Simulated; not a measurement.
# Mo4Ru: the cost of one run

Computed with an electronic-structure code (DFT PBE, scalar-relativistic, plane waves, PAW, unless a step's input says otherwise).

### Step 1. Starting point

The structure is tetragonal, space group I4/mmm (No. 139). The conventional cell has a = 5.985 Å, b = 5.985 Å, c = 5.216 Å, α = 90.00°, β = 90.00°, γ = 90.00°. Mo (site symmetry m2m) is surrounded by 1 Mo at 2.12 Å. Around Ru (site symmetry 4/mmm) lie 16 Mo at 3.18 to 3.24 Å.

Coordinates:

```xyz
5
Lattice="-2.9926 2.9926 2.6082 2.9926 -2.9926 2.6082 2.9926 2.9926 -2.6082" Properties=species:S:1:pos:R:3 pbc="T T T"
Mo    1.9304    0.0000    0.0000
Mo    4.0549    0.0000    0.0000
Mo    0.0000    4.0549    0.0000
Mo    0.0000    1.9304    0.0000
Ru    0.0000    0.0000    2.6082
```

Recipe of the guess: random cell by space group and Wyckoff sites (I4/mmm, No. 139). The dimensions are guesses.

### Step 2. The guess as it stands, on a coarse mesh

input.yaml

```yaml
crystal:
  lattice:
    - [-2.99264223, 2.99264223, 2.60821816]
    - [2.99264223, -2.99264223, 2.60821816]
    - [2.99264223, 2.99264223, -2.60821816]
  atoms:
    - { symbol: Mo, position: [0.0, 0.32252329, 0.32252329] }
    - { symbol: Mo, position: [0.0, 0.67747671, 0.67747671] }
    - { symbol: Mo, position: [0.67747671, 0.0, 0.67747671] }
    - { symbol: Mo, position: [0.32252329, 0.0, 0.32252329] }
    - { symbol: Ru, position: [0.5, 0.5, 0.0] }
basis:
  ecutwfc: 420
kpoints:
  mp_grid: { grid: [4, 4, 4] }
hamiltonian:
  xc: pbe
scf:
  occupations: { method: gaussian, width: 0.1 }
  lower_state_search: "off"
output:
  forces: true
  stress: true
  eigenvalues: true
```

The run is started by

```console
> dft run input.yaml --threads 1 --pin off --max-ram 2560MiB --backend cpu --events-out ev --progress --plain --runs-dir out
```

What time and memory should one allow on 1 thread of Intel Xeon 6975P-C (Granite Rapids), shared host?

About 1.5 s, with a peak of 0.39 GiB.
